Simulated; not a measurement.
# ZrTi2C3: properties of a relaxed candidate, part 3 of 3

The task, for ZrTi2C3: see whether it has a gap, which orbitals make up the states near it and how charge is shared, tighten the relaxation and test it by its phonons.

DFT PBE, scalar-relativistic, plane waves, PAW. Earlier steps stand in the parts before.

**5. Phonons at the zone centre**

Contents of input.yaml:

```yaml
crystal:
  lattice:
    - [-1.5879530616, 1.5879530616, 6.6872482293]
    - [1.5879530616, -1.5879530616, 6.6872482293]
    - [1.5879530616, 1.5879530616, -6.6872482293]
  atoms:
    - { symbol: Zr, position: [0.0, 0.0, 0.0] }
    - { symbol: Ti, position: [0.6704297837, 0.6704297837, 0.0] }
    - { symbol: Ti, position: [0.3295702163, 0.3295702163, 0.0] }
    - { symbol: C, position: [0.8279407877, 0.8279407877, 0.0] }
    - { symbol: C, position: [0.5, 0.5, 0.0] }
    - { symbol: C, position: [0.1720592123, 0.1720592123, 0.0] }
basis:
  ecutwfc: 420
kpoints:
  mp_grid: { grid: [16, 16, 16] }
hamiltonian:
  xc: pbe
scf:
  occupations: { method: fermi_dirac, width: 0.15 }
output:
  eigenvalues: true
phonons:
  method: dfpt
  eigenvectors: true
```

Command:

```bash
dft run input.yaml --threads 4 --pin off --max-ram 8192MiB --backend cpu --events-out ev --progress --plain --runs-dir out
```

The program printed:

```text
Warning: RAYON_NUM_THREADS=4 ignored (pool sized by the plan → 4); use --threads N
band count auto-derived: 31 (N_el = 48.0; filled up to band 24; 30 by the electrons, moments and atoms)
zone centre: on kpoints.mp_grid the ground state, and the responses unless they are solved on pairs of k-points, stand on 621 of the mesh's 4096 k-points, reduced under 4 symmetry operations, with k and −k counted as one. Each operation leaves every solved displacement unchanged or reverses it
Engine: dft, x86_64-unknown-linux-gnu
Pseudopotentials: kind: paw
Pseudopotential: Zr, paw, valence charge 12, recommended cutoff 420 eV (normal), Zr.paw
Pseudopotential: Ti, paw, valence charge 12, recommended cutoff 420 eV (normal), Ti.paw
Pseudopotential: C, paw, valence charge 4, recommended cutoff 420 eV (normal), C.paw
Functional definition: PBE
  parameter kappa = 0.804
  parameter beta = 0.06672455060314922
  exchange = pbe_x(kappa = kappa, mu = beta*pi^2/3)
  correlation = pbe_c(beta = beta)
Crystal: 6 atoms, lattice volume = 67.450 Å³
Basis set: ecut = 420 eV, 1331 PW (Γ), exchange–correlation on 96×96×96 points (8 copies of the dense FFT grid, shifted against one another)
Bands: 31, of which v1, the nominal top of the filled ones, is band 24 counted from 1 (23 counted from 0)
Symmetry: 16 space group operations
k-points: 621 of 4096 (irreducible under 4 space group operations, time reversal used)
Non-local potential: Zr, projectors of the file, l = 0: 3, l = 1: 2, l = 2: 2, l = 3: 2
Non-local potential: Ti, projectors of the file, l = 0: 3, l = 1: 2, l = 2: 3, l = 3: 1
Non-local potential: C, projectors of the file, l = 0: 2, l = 1: 2, l = 2: 1
PAW form: soft (Blöchl's): semilocal exchange-correlation on the pseudo side does not see the compensation charge
PAW one-centre angular grid: Zr, 590 points (default); XC on 64 Gauss nodes
PAW one-centre angular grid: Ti, 590 points (default); XC on 64 Gauss nodes
PAW one-centre angular grid: C, 110 points (default); XC on 64 Gauss nodes
Initial density: superposition of atomic densities (neutral atoms: chi_scale 0, normalization atom), corrected by the library's trained network
Initial wavefunctions: pseudopotential atomic-orbital guess
Functional: x = pbe(κ = 0.804, μ = 0.2195149727645171), c = pbe(β = 0.06672455060314922)
SCF iter   1: F=—  HF=-9940.617768 eV  |F-HF|=—  |Δ(HF+E_count)|=         —  Δρ=5.42e-3  dr2=5.92e-2  ethr=1.77e-3  ⟨swp⟩=4.3  Hψ=71949  notcnv=0
preconditioner: auto → Kerker (q_TF=auto, 2.578 Å⁻¹)  [metal: Δε(μ)=0.008 eV  Ē_g=6.751 eV  σ=0.150 eV  W_gap=0.01  n_scr=20 (ndim 8)  ℏωp=22.1 eV  f_vac=0.000  D(μ)=0.99/eV (n_scr^D=2)]
SCF iter   2: F=—  HF=-9940.612621 eV  |F-HF|=—  |Δ(HF+E_count)|=   5.15e-3  Δρ=2.70e-3  dr2=2.00e-2  ethr=1.23e-4  ⟨swp⟩=1.0  Hψ=24219  notcnv=0
SCF iter   3: F=—  HF=-9940.610251 eV  |F-HF|=—  |Δ(HF+E_count)|=   2.37e-3  Δρ=4.92e-4  dr2=1.03e-3  ethr=4.17e-5  ⟨swp⟩=1.7  Hψ=20560  notcnv=0
SCF iter   4: F=—  HF=-9940.610094 eV  |F-HF|=—  |Δ(HF+E_count)|=   1.57e-4  Δρ=1.74e-4  dr2=4.45e-5  ethr=2.14e-6  ⟨swp⟩=2.0  Hψ=22331  notcnv=0
SCF iter   5: F=—  HF=-9940.610084 eV  |F-HF|=—  |Δ(HF+E_count)|=   1.01e-5  Δρ=4.60e-5  dr2=2.27e-6  ethr=9.27e-8  ⟨swp⟩=2.0  Hψ=24872  notcnv=0
SCF iter   6: F=—  HF=-9940.609979 eV  |F-HF|=—  |Δ(HF+E_count)|=   1.05e-4  Δρ=1.11e-5  dr2=9.85e-8  ethr=4.73e-9  ⟨swp⟩=2.0  Hψ=26127  notcnv=0
SCF iter   7: F=—  HF=-9940.609979 eV  |F-HF|=—  |Δ(HF+E_count)|=   4.29e-9  Δρ=2.91e-6  dr2=5.67e-9  ethr=2.05e-10  ⟨swp⟩=2.0  Hψ=32551  notcnv=0
SCF iter   8: F=—  HF=-9940.609979 eV  |F-HF|=—  |Δ(HF+E_count)|=  5.86e-10  Δρ=6.20e-7  dr2=1.95e-10  ethr=1.18e-11  ⟨swp⟩=2.9  Hψ=34396  notcnv=0
SCF iter   9: F=—  HF=-9940.609979 eV  |F-HF|=—  |Δ(HF+E_count)|=  1.09e-11  Δρ=1.88e-7  dr2=1.61e-11  ethr=1.00e-12  ⟨swp⟩=2.5  Hψ=28696  notcnv=0
SCF iter  10: F=-9940.609979 eV  HF=-9940.609979 eV  |F-HF|=3.64e-12  |Δ(HF+E_count)|=  3.64e-12  Δρ=4.07e-8  dr2=9.76e-13  ethr=1.00e-12  ⟨swp⟩=5.0  Hψ=70371  notcnv=0
the search or the solves at the SCF's close seem to have found levels that the self-consistency loop had missed (the run counts 8). By its estimate they hold under 1e-12 electrons; where the run keeps them, the occupations were computed again with them
SCF 1 converged in 10 iterations: F = -9940.609979 eV  dr2 = 9.76e-13
DFPT response loops at Γ: preconditioner auto → Kerker (q_TF=auto, 2.578 Å⁻¹) (partly filled bands, converged f_vac=0.000); β = 1.00, the filter's whole step (`scf.mixing.beta` (0.50) is not read by the response loops under this deck's `scf.mixing.preconditioner`; to damp them name `kerker` or `kerker_dos`, under which they read `scf.mixing.beta`, and type it under 1.00, their step now; both keys bind the ground state too); Broyden in place of MSR1
SCF converged after 10 iterations
Free energy (F): -9940.609979 eV
Harris-Foulkes:  -9940.609979 eV  (|F-HF|=3.64e-12)
Internal energy: -9940.534176 eV  (E = F + TS)
E sigma→0 (E₀):  -9940.572078 eV
Entropy (-TS):   -0.075803 eV (-12.634 meV/atom)
Fermi energy:    14.527012 eV
--- Per-component energies (eV) ---
  E_band       = -280.747472
  E_kinetic    = 1146.044191
  E_local      = -2206.543138  (includes V_loc(G=0)·N_el)
  E_nonlocal   = 168.706944
  E_hartree    = 833.369864
  E_xc         = -505.856907
  E_vxc        = -620.394904  (∫ρ·V_xc dr)
  E_paw        = -5342.157503  (= ΣΔE_a)
  E_vpaw       = -435.300571  (= ΣTr[D̂ρ^β])
  E_aug_tail   = 0.000254  (compensation charges beyond the density's cutoff)
  E_ewald      = -4034.097882
  E_smearing   = -0.075803  (= −TS)
  E_closure    = 0.000000  (closes the sum)
  Σ components = -9940.609979   (vs F -9940.609979, Δ=0.00e0)
--- Band table (eV; the first three rows and the last of 621) ---
  k-point 0: bands = ["-42.2074", "-42.1651", "-33.1300", "-18.5281", "-18.4179", "-18.4179", "-18.3478", "-18.3372", "-18.3372", "-11.3876", "-11.0264", "-11.0264", "2.6060", "4.1648", "4.6613", "10.8247", "11.0279", "13.2904", "13.4807", "13.9291", "13.9291", "14.3170", "14.3170", "15.3406", "15.3587", "15.3587", "15.8293", "15.8558", "15.8558", "16.1300", "16.3959"]
  k-point 1: bands = ["-42.2055", "-42.1648", "-33.1253", "-18.5273", "-18.4294", "-18.4244", "-18.3436", "-18.3420", "-18.3407", "-11.3814", "-11.0554", "-11.0493", "2.7209", "4.2813", "4.7368", "10.8066", "10.9479", "12.9377", "12.9780", "13.5651", "13.8114", "14.5212", "14.5774", "14.7736", "14.9436", "14.9721", "15.2792", "16.2995", "16.3398", "16.3655", "17.1199"]
  k-point 2: bands = ["-42.1999", "-42.1638", "-33.1120", "-18.5259", "-18.4522", "-18.4429", "-18.3609", "-18.3558", "-18.3301", "-11.3641", "-11.1343", "-11.1139", "3.0397", "4.5960", "4.9406", "10.7192", "10.7421", "12.3327", "12.5653", "12.8176", "12.9082", "13.1723", "14.5145", "14.5272", "14.7927", "15.5254", "15.6464", "16.4400", "16.9012", "17.1435", "17.6584"]
  k-point 620: bands = ["-42.2073", "-42.1652", "-33.1300", "-18.5302", "-18.4184", "-18.4184", "-18.3452", "-18.3367", "-18.3367", "-11.3902", "-11.0264", "-11.0264", "3.3029", "3.4139", "4.4502", "11.7061", "12.2672", "12.3855", "12.8802", "14.0115", "14.0115", "14.3219", "14.3219", "14.5113", "14.6402", "14.6402", "14.6654", "16.1809", "16.6658", "17.2392", "17.2392"]
--- Phonons (Γ-DFPT): 8 representative perturbations + reference, on 621 of 4096 k-points (Σ response iterations 25) ---
  k mesh reduced under 4 symmetry operations, with k and −k counted as one. Each operation leaves every solved displacement unchanged or reverses it
  ASR residual: 6.482e-4 → 0.000e0 eV/Å²; symmetrization residual: 4.116e-6 eV/Å²
  ASR residual per site (eV/Å²): 1.01e-4 6.48e-4 6.48e-4 1.76e-5 4.47e-5 1.76e-5
  Γ frequencies (cm⁻¹): 0.00 0.00 0.00 202.99 202.99 239.54 239.54 272.17 325.48 384.03 404.14 404.14 425.98 425.98 562.87 562.87 631.01 654.74
  non-analytic LO–TO correction: not included (Born effective charges unavailable; polar crystals: no LO–TO splitting at Γ)
```

Wall time 4.7 min (4 threads of Intel Xeon 6975P-C (Granite Rapids), shared host); peak memory 4.8 GiB.

The optical modes at Γ, the three translations left out (i: imaginary):

```csv
cm⁻¹,modes
203,2
240,2
272,1
325,1
384,1
404,2
426,2
563,2
631,1
655,1
```

Displacements in the lowest optical mode (203 cm⁻¹), eigenvector over the root of the mass, scaled so that the longest move is 1. It is one member of a degenerate level, so its direction within the level is arbitrary.

```csv
atom,x,y,z
Zr1,1.00,0.05,0.00
Ti2,-0.88,-0.04,0.00
Ti3,-0.88,-0.04,0.00
C4,-0.50,-0.02,0.00
C5,0.44,0.02,0.00
C6,-0.50,-0.02,0.00
```

Displacements in the highest mode (655 cm⁻¹), eigenvector over the root of the mass, scaled so that the longest move is 1.

```csv
atom,x,y,z
Zr1,0.00,0.00,0.00
Ti2,0.00,0.00,0.05
Ti3,0.00,0.00,-0.05
C4,0.00,0.00,1.00
C5,0.00,0.00,0.00
C6,0.00,0.00,-1.00
```

**6. Summary of results**

The summary covers parts 1 to 3.

| quantity | value |
| --- | --- |
| gap | none (metal) |
| states at the Fermi level | 0.65 per eV per cell |
| Bader charges | Zr +1.88, Ti +1.70, C -1.80 to -1.74 e |
| optical modes at Γ | 203 to 655 cm⁻¹ |

In words: There is no gap at this level. Of the projected weight within 0.25 eV of the Fermi level, the largest part is C 2p (55 %) and Ti 3d (32 %). Bader charges reach 1.9 e, so charge transfer in this metal is strong. No zone-centre mode is imaginary. That tests stability at Γ alone. In a metal such response values depend on mesh and smearing, which were not converged here.
